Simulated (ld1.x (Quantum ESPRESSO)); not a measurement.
# Pseudopotential generation for Pa: TM, LDA (PW92), part 2 of 2

Do these settings give a usable potential? It is generated, then checked for transferability, scattering, ghosts and hardness.

ld1.x (Quantum ESPRESSO) 7.5; LDA (PW92), scalar-relativistic. Step numbers count through all parts.

### 3 Testing the new file in other configurations

The input, Pa.test.in:

```
 &input
   title='Pa', zed=91., rel=1, dft='PW', iswitch=2,
   config='[Rn] 5f2 6d1 7s1.75 7p0.25'
 /
 &test
   file_pseudo='Pa.UPF', nconf=10,
   configts(1)='5f2 6s2 6p6 6d1 7s1.75 7p0.25',
   configts(2)='5f2 6s2 6p6 6d1 7s2 7p0',
   configts(3)='5f2 6s2 6p6 6d1 7s1 7p0',
   configts(4)='5f2 6s2 6p6 6d1 7s0 7p0',
   configts(5)='5f2 6s2 6p6 6d2 7s1 7p0',
   configts(6)='5f1 6s2 6p6 6d0 7s0 7p0',
   configts(7)='5f2 6s2 6p6 6d0 7s0 7p0',
   configts(8)='5f1 6s2 6p6 6d2 7s2 7p0',
   configts(9)='5f2 6s2 6p6 6d1 7s1.75 7p0.25', lsdts(9)=1,
   configts(10)='5f2 6s2 6p6 6d1 7s2 7p0', lsdts(10)=1
 /
```

Launch:

```
$ ld1.x < Pa.test.in > Pa.test.out
```

Pa.test.out, the pseudopotential blocks, each with the warnings that came before it:

```text
     Warning: n=1, l=0 expected 0 nodes, found 1
     ---------------------- Testing the pseudopotential ----------------------

     Pa
     scalar relativistic calculation

     atomic number is 91.00   valence charge is 13.00
     dft =PW   lsd =0 sic =0 latt =0  beta=0.20 tr2=1.0E-14
     mesh =1291 r(mesh) = 100.90107 xmin = -7.00 dx = 0.01250

     n l     nl             e AE (Ry)        e PS (Ry)    De AE-PS (Ry)
     4 3     5F   1( 2.00)       -0.20877       -0.20872       -0.00005
     1 0     6S   1( 2.00)       -3.40007       -3.40006       -0.00000
     2 1     6P   1( 6.00)       -1.68131       -1.68131        0.00001
     3 2     6D   1( 1.00)       -0.20410       -0.20410       -0.00000
     2 0     7S   1( 1.75)       -0.33406       -0.38788        0.05382  !
     3 1     7P   1( 0.25)       -0.10450       -0.10557        0.00107

     eps = 4.4E-15  iter = 17

     Etot =  -54384.453554 Ry,  -27192.226777 Ha, -739938.185722 eV
     Etotps =   -87.623461 Ry,     -43.811730 Ha,   -1192.177916 eV

     Ekin =      34.015409 Ry,      17.007705 Ha,     462.803217 eV
     Encl =    -163.602318 Ry,     -81.801159 Ha,   -2225.922931 eV
     Ehrt =      72.593810 Ry,      36.296905 Ha,     987.689099 eV
     Ecxc =     -10.337991 Ry,      -5.168995 Ha,    -140.655530 eV
     Epseu=     -20.292371 Ry,     -10.146185 Ha,    -276.091771 eV

     ---------------------- End of pseudopotential test ----------------------

     ---------------------- Testing the pseudopotential ----------------------

     Pa
     [...]
     n l     nl             e AE (Ry)        e PS (Ry)    De AE-PS (Ry)
     4 3     5F   1( 2.00)       -0.18363       -0.17609       -0.00753  !
     1 0     6S   1( 2.00)       -3.37419       -3.36633       -0.00786  !
     2 1     6P   1( 6.00)       -1.65575       -1.64944       -0.00631  !
     3 2     6D   1( 1.00)       -0.18387       -0.17990       -0.00398
     2 0     7S   1( 2.00)       -0.31746       -0.36641        0.04894  !
     3 1     7P   1( 0.00)       -0.09093       -0.08915       -0.00179

     eps = 2.6E-15  iter = 13

     Etot =  -54384.510512 Ry,  -27192.255256 Ha, -739938.960664 eV
     Etotps =   -87.693351 Ry,     -43.846676 Ha,   -1193.128824 eV
     dEtot_ae =      -0.056957 Ry
     dEtot_ps =      -0.069890 Ry,   Delta E=       0.012933 Ry

     [...]
     ---------------------- End of pseudopotential test ----------------------

     ---------------------- Testing the pseudopotential ----------------------

     Pa
     [...]
     n l     nl             e AE (Ry)        e PS (Ry)    De AE-PS (Ry)
     4 3     5F   1( 2.00)       -0.62294       -0.65173        0.02879  !
     1 0     6S   1( 2.00)       -3.81743       -3.84743        0.03000  !
     2 1     6P   1( 6.00)       -2.09765       -2.12277        0.02513  !
     3 2     6D   1( 1.00)       -0.58956       -0.60614        0.01658  !
     2 0     7S   1( 1.00)       -0.69010       -0.77014        0.08003  !
     3 1     7P   1( 0.00)       -0.39981       -0.40801        0.00820  !

     eps = 3.0E-15  iter = 11

     Etot =  -54384.010726 Ry,  -27192.005363 Ha, -739932.160733 eV
     Etotps =   -87.129618 Ry,     -43.564809 Ha,   -1185.458843 eV
     dEtot_ae =       0.442828 Ry
     dEtot_ps =       0.493843 Ry,   Delta E=      -0.051014 Ry

     [...]
     ---------------------- End of pseudopotential test ----------------------

     ---------------------- Testing the pseudopotential ----------------------

     Pa
     [...]
     n l     nl             e AE (Ry)        e PS (Ry)    De AE-PS (Ry)
     4 3     5F   1( 2.00)       -1.12597       -1.20548        0.07951  !
     1 0     6S   1( 2.00)       -4.32633       -4.40860        0.08227  !
     2 1     6P   1( 6.00)       -2.60180       -2.66814        0.06635  !
     3 2     6D   1( 1.00)       -1.04472       -1.08987        0.04515  !
     2 0     7S   1( 0.00)       -1.09314       -1.21822        0.12508  !
     3 1     7P   1( 0.00)       -0.73785       -0.76600        0.02815  !

     eps = 9.7E-15  iter = 11

     Etot =  -54383.120593 Ry,  -27191.560297 Ha, -739920.049864 eV
     Etotps =   -86.138280 Ry,     -43.069140 Ha,   -1171.971004 eV
     dEtot_ae =       1.332961 Ry
     dEtot_ps =       1.485181 Ry,   Delta E=      -0.152220 Ry

     [...]
     ---------------------- End of pseudopotential test ----------------------

     ---------------------- Testing the pseudopotential ----------------------

     Pa
     [...]
     n l     nl             e AE (Ry)        e PS (Ry)    De AE-PS (Ry)
     4 3     5F   1( 2.00)       -0.12818       -0.15139        0.02321  !
     1 0     6S   1( 2.00)       -3.31391       -3.34036        0.02644  !
     2 1     6P   1( 6.00)       -1.59995       -1.61730        0.01735  !
     3 2     6D   1( 2.00)       -0.15161       -0.16025        0.00864  !
     2 0     7S   1( 1.00)       -0.29596       -0.35351        0.05755  !
     3 1     7P   1( 0.00)       -0.08287       -0.08641        0.00354

     eps = 8.4E-15  iter = 14

     Etot =  -54384.371425 Ry,  -27192.185712 Ha, -739937.068295 eV
     Etotps =   -87.503325 Ry,     -43.751663 Ha,   -1190.543392 eV
     dEtot_ae =       0.082129 Ry
     dEtot_ps =       0.120135 Ry,   Delta E=      -0.038006 Ry

     [...]
     ---------------------- End of pseudopotential test ----------------------

     ---------------------- Testing the pseudopotential ----------------------

     Pa
     [...]
     n l     nl             e AE (Ry)        e PS (Ry)    De AE-PS (Ry)
     4 3     5F   1( 1.00)       -2.81041       -2.89832        0.08791  !
     1 0     6S   1( 2.00)       -6.00659       -6.12301        0.11642  !
     2 1     6P   1( 6.00)       -4.18176       -4.25894        0.07718  !
     3 2     6D   1( 0.00)       -2.37679       -2.43381        0.05701  !
     2 0     7S   1( 0.00)       -2.20038       -2.44698        0.24660  !
     3 1     7P   1( 0.00)       -1.67748       -1.73143        0.05395  !

     eps = 9.2E-15  iter = 11

     Etot =  -54379.491017 Ry,  -27189.745509 Ha, -739870.666966 eV
     Etotps =   -82.372785 Ry,     -41.186392 Ha,   -1120.738833 eV
     dEtot_ae =       4.962537 Ry
     dEtot_ps =       5.250676 Ry,   Delta E=      -0.288139 Ry

     [...]
     ---------------------- End of pseudopotential test ----------------------

     ---------------------- Testing the pseudopotential ----------------------

     Pa
     [...]
     n l     nl             e AE (Ry)        e PS (Ry)    De AE-PS (Ry)
     4 3     5F   1( 2.00)       -1.80165       -1.88880        0.08716  !
     1 0     6S   1( 2.00)       -5.01370       -5.10188        0.08818  !
     2 1     6P   1( 6.00)       -3.26900       -3.34363        0.07463  !
     3 2     6D   1( 0.00)       -1.62393       -1.67839        0.05446  !
     2 0     7S   1( 0.00)       -1.58192       -1.74627        0.16434  !
     3 1     7P   1( 0.00)       -1.14698       -1.18509        0.03811  !

     eps = 7.8E-16  iter =  7

     Etot =  -54381.791255 Ry,  -27190.895628 Ha, -739901.963299 eV
     Etotps =   -84.758664 Ry,     -42.379332 Ha,   -1153.200374 eV
     dEtot_ae =       2.662299 Ry
     dEtot_ps =       2.864796 Ry,   Delta E=      -0.202497 Ry

     [...]
     ---------------------- End of pseudopotential test ----------------------

     ---------------------- Testing the pseudopotential ----------------------

     Pa
     [...]
     n l     nl             e AE (Ry)        e PS (Ry)    De AE-PS (Ry)
     4 3     5F   1( 1.00)       -0.39011       -0.36838       -0.02173  !
     1 0     6S   1( 2.00)       -3.57233       -3.57276        0.00043
     2 1     6P   1( 6.00)       -1.80268       -1.78530       -0.01738  !
     3 2     6D   1( 2.00)       -0.23839       -0.22679       -0.01160  !
     2 0     7S   1( 2.00)       -0.34304       -0.40768        0.06465  !
     3 1     7P   1( 0.00)       -0.09712       -0.09482       -0.00230

     eps = 4.8E-15  iter = 18

     Etot =  -54384.433514 Ry,  -27192.216757 Ha, -739937.913060 eV
     Etotps =   -87.626224 Ry,     -43.813112 Ha,   -1192.215519 eV
     dEtot_ae =       0.020040 Ry
     dEtot_ps =      -0.002764 Ry,   Delta E=       0.022804 Ry

     [...]
     ---------------------- End of pseudopotential test ----------------------

     ---------------------- Testing the pseudopotential ----------------------

     Pa
     [...]
     n l     nl             e AE (Ry)        e PS (Ry)    De AE-PS (Ry)
     4 3     5F   1( 2.00)       -0.23858       -0.26851        0.02993  !
     1 0     6S   1( 1.00)       -3.43177       -3.45838        0.02661  !
     2 1     6P   1( 3.00)       -1.71160       -1.72095        0.00935  !
     3 2     6D   1( 1.00)       -0.22750       -0.22722       -0.00028
     2 0     7S   1( 1.00)       -0.35306       -0.41197        0.05890  !
     3 1     7P   1( 0.25)       -0.11458       -0.11612        0.00154
     4 3     5F   2( 0.00)       -0.15657       -0.09873       -0.05784  !
     1 0     6S   2( 1.00)       -3.34508       -3.28828       -0.05681  !
     2 1     6P   2( 3.00)       -1.62901       -1.60353       -0.02548  !
     3 2     6D   2( 0.00)       -0.16491       -0.16073       -0.00418
     2 0     7S   2( 0.75)       -0.30238       -0.34434        0.04196  !
     3 1     7P   2( 0.00)       -0.08706       -0.08626       -0.00080

     eps = 8.4E-15  iter = 21

     Etot =  -54384.514969 Ry,  -27192.257485 Ha, -739939.021313 eV
     Etotps =   -87.731035 Ry,     -43.865518 Ha,   -1193.641540 eV
     dEtot_ae =      -0.061415 Ry
     dEtot_ps =      -0.107574 Ry,   Delta E=       0.046160 Ry

     [...]
     ---------------------- End of pseudopotential test ----------------------

     ---------------------- Testing the pseudopotential ----------------------

     Pa
     [...]
     n l     nl             e AE (Ry)        e PS (Ry)    De AE-PS (Ry)
     4 3     5F   1( 2.00)       -0.21353       -0.23593        0.02240  !
     1 0     6S   1( 1.00)       -3.40646       -3.42514        0.01868  !
     2 1     6P   1( 3.00)       -1.68630       -1.68991        0.00361
     3 2     6D   1( 1.00)       -0.20448       -0.20059       -0.00390
     2 0     7S   1( 1.00)       -0.33207       -0.38658        0.05451  !
     3 1     7P   1( 0.00)       -0.09711       -0.09609       -0.00103
     4 3     5F   2( 0.00)       -0.13420       -0.07227       -0.06193  !
     1 0     6S   2( 1.00)       -3.32127       -3.25963       -0.06164  !
     2 1     6P   2( 3.00)       -1.60643       -1.57631       -0.03011  !
     3 2     6D   2( 0.00)       -0.15246       -0.14540       -0.00706  !
     2 0     7S   2( 1.00)       -0.29530       -0.33325        0.03795  !
     3 1     7P   2( 0.00)       -0.08136       -0.07801       -0.00335

     eps = 8.7E-15  iter = 18

     Etot =  -54384.563202 Ry,  -27192.281601 Ha, -739939.677559 eV
     Etotps =   -87.789174 Ry,     -43.894587 Ha,   -1194.432562 eV
     dEtot_ae =      -0.109648 Ry
     dEtot_ps =      -0.165713 Ry,   Delta E=       0.056065 Ry

     [...]
     ---------------------- End of pseudopotential test ----------------------
```

Energies count from the reference configuration 5f2 6s2 6p6 6d1 7s1.75 7p0.25; the error is all-electron less pseudo. Spin-polarised rows fill open shells by Hund's rule and count from the unpolarised reference.

| valence configuration | charge | ΔE all-electron (eV) | error AE − PS (meV) |
| --- | --- | --- | --- |
| 5f2 6s2 6p6 6d1 7s2 7p0 | 0 | -0.775 | +176 |
| 5f2 6s2 6p6 6d1 7s1 7p0 | +1 | 6.025 | -694 |
| 5f2 6s2 6p6 6d1 7s0 7p0 | +2 | 18.136 | -2071 |
| 5f2 6s2 6p6 6d2 7s1 7p0 | 0 | 1.117 | -517 |
| 5f1 6s2 6p6 6d0 7s0 7p0 | +4 | 67.519 | -3920 |
| 5f2 6s2 6p6 6d0 7s0 7p0 | +3 | 36.222 | -2755 |
| 5f1 6s2 6p6 6d2 7s2 7p0 | 0 | 0.273 | +310 |
| 5f2 6s2 6p6 6d1 7s1.75 7p0.25 (spin-polarised) | 0 | -0.836 | +628 |
| 5f2 6s2 6p6 6d1 7s2 7p0 (spin-polarised) | 0 | -1.492 | +763 |

### 4 Does it scatter like the atom?

Taken from the files of the generation run. The phase is arctan(r·u′/u) with u = r·R, unwrapped, with energies in Ry. A pole is an energy at which the radial function vanishes at the test radius. The pseudo phase is shifted by a multiple of π to meet the all-electron one at the reference energy. Levels narrower than the energy grid can be missing from the poles. The last column is the largest difference on the grid between −1 and +1 Ry.

| channel | radius (bohr) | reference (Ry) | poles AE | poles PS | window around the reference with phases within 0.05 rad (Ry) | largest difference near zero (rad) |
| --- | --- | --- | --- | --- | --- | --- |
| s | 2.99 | -3.40 | -3.32, 2.77 | -3.32, 1.67 | below -1.0 | 0.733 |
| p | 2.99 | -1.68 | -1.38, 4.61 | -1.38, 4.00 | below 0.8 | 0.081 |
| d | 2.99 | -0.20 | 0.98 | 0.96 | below 2.7 | 0.003 |
| f | 2.99 | -0.21 | -0.05, 4.14 | -0.05, 4.94 | below 1.0 | 0.041 |

Phases (rad) along the scan:

| E (Ry) | s AE | s PS | d AE | d PS |
| --- | --- | --- | --- | --- |
| -5.00 | 1.392 | 1.391 | 1.414 | 1.413 |
| -4.48 | 1.371 | 1.370 | 1.404 | 1.403 |
| -3.96 | 1.325 | 1.323 | 1.391 | 1.391 |
| -3.44 | -1.005 | -1.006 | 1.376 | 1.375 |
| -2.92 | -1.733 | -1.735 | 1.355 | 1.355 |
| -2.40 | -1.789 | -1.793 | 1.326 | 1.325 |
| -1.88 | -1.841 | -1.850 | 1.280 | 1.280 |
| -1.36 | -1.915 | -1.938 | 1.197 | 1.196 |
| -0.84 | -2.050 | -2.127 | 0.986 | 0.985 |
| -0.32 | -2.401 | -2.797 | -0.053 | -0.053 |
| 0.20 | -3.464 | -4.106 | -1.261 | -1.262 |
| 0.72 | -4.252 | -4.502 | -1.511 | -1.513 |
| 1.24 | -4.497 | -4.644 | -1.617 | -1.622 |
| 1.76 | -4.605 | -4.725 | -1.694 | -1.703 |
| 2.28 | -4.669 | -4.791 | -1.778 | -1.798 |
| 2.80 | -4.715 | -4.865 | -1.909 | -1.969 |
| 3.32 | -4.752 | -4.986 | -2.236 | -2.525 |
| 3.84 | -4.788 | -5.331 | -3.397 | -3.941 |
| 4.36 | -4.828 | -6.846 | -4.241 | -4.402 |
| 4.88 | -4.879 | -7.523 | -4.471 | -4.548 |

### 5 Cutoff and ghost test in a Bessel basis

This step uses the generator's waves and projectors in a separate script. Basis: spherical Bessel functions vanishing at 20 bohr, q² up to the cutoff; potential fixed at the reference.

All-electron valence levels (Ry): 6s -3.4001, 7s -0.3341, 6p -1.6813, 7p -0.1045, 5f -0.2088, 6d -0.2041. The lowest levels of each channel (Ry) by cutoff; the last column sums, over occupied levels, occupation times the distance from the level at 400 Ry. A positive value at high cutoff is not a bound level.

| cutoff (Ry) | s #1 | s #2 | p #1 | p #2 | f #1 | d #1 | Σ f·Δε (mRy) |
| --- | --- | --- | --- | --- | --- | --- | --- |
| 8 | -3.3837 | -0.3866 | -1.6226 | -0.1024 | 0.0824 | -0.2020 | 972.8 |
| 12 | -3.3973 | -0.3870 | -1.6329 | -0.1028 | 0.0824 | -0.2035 | 881.1 |
| 21 | -3.3996 | -0.3878 | -1.6763 | -0.1052 | 0.0823 | -0.2041 | 613.7 |
| 30 | -3.4000 | -0.3879 | -1.6790 | -0.1054 | 0.0822 | -0.2041 | 595.8 |
| 40 | -3.4001 | -0.3879 | -1.6805 | -0.1055 | 0.0817 | -0.2041 | 585.7 |
| 55 | -3.4001 | -0.3879 | -1.6812 | -0.1055 | 0.0089 | -0.2041 | 435.7 |
| 70 | -3.4001 | -0.3879 | -1.6813 | -0.1055 | -0.1391 | -0.2041 | 139.4 |
| 90 | -3.4001 | -0.3879 | -1.6813 | -0.1055 | -0.1981 | -0.2041 | 21.2 |
| 100 | -3.4001 | -0.3879 | -1.6813 | -0.1055 | -0.2062 | -0.2041 | 5.1 |
| 120 | -3.4001 | -0.3879 | -1.6813 | -0.1055 | -0.2086 | -0.2041 | 0.3 |
| 160 | -3.4001 | -0.3879 | -1.6813 | -0.1055 | -0.2087 | -0.2041 | 0.1 |
| 400 | -3.4001 | -0.3879 | -1.6813 | -0.1055 | -0.2087 | -0.2041 | 0.0 |

The sum stays within 10 mRy from 100 Ry and within 1 mRy from 120 Ry. The sum leaves out empty levels, which can need more. Ghost test: no level below the all-electron spectrum of its channel (s, p, f, d tested).

### 6 Summary of results

What follows sums up all 2 parts.

```
                                                quantity                                   value
               cutoffs for 10 and 1 mRy, occupied levels                       100 Ry and 120 Ry
                                            bound ghosts                              none found
                       largest miss of a reference level                            732 meV (7s)
         largest test error (AE − PS), unpolarised tests  -3920 meV, for 5f1 6s2 6p6 6d0 7s0 7p0
largest phase difference near zero energy, channels read                               0.733 rad
```

Already in the reference configuration the 7s level is off by 732 meV; it has no partial wave or projector of its own. The worst unpolarised test, 5f1 6s2 6p6 6d0 7s0 7p0, is off by 3920 meV on 67.5 eV; by total energies transferability rates as poor. That test lies far up in energy; among those under 40 eV, nearer to bonding, the largest error is 2755 meV. It counts as hard, with 100 Ry needed at the looser tolerance. The slowest occupied level is 5f: taken alone it needs 110 Ry to come within 1 mRy, against 40 Ry for 6p. No bound ghost shows below the valence levels. Near zero energy the largest phase difference among the channels read is 0.73 rad, in the s channel. In the s channel the atom's pole at 2.77 Ry sits lower, at 1.67 Ry, in the pseudo curve.

Time and hardware: the calculation behind this took 3.7 s of wall time on one thread of Intel Xeon 6975P-C. The machine was shared, so the time is rough.
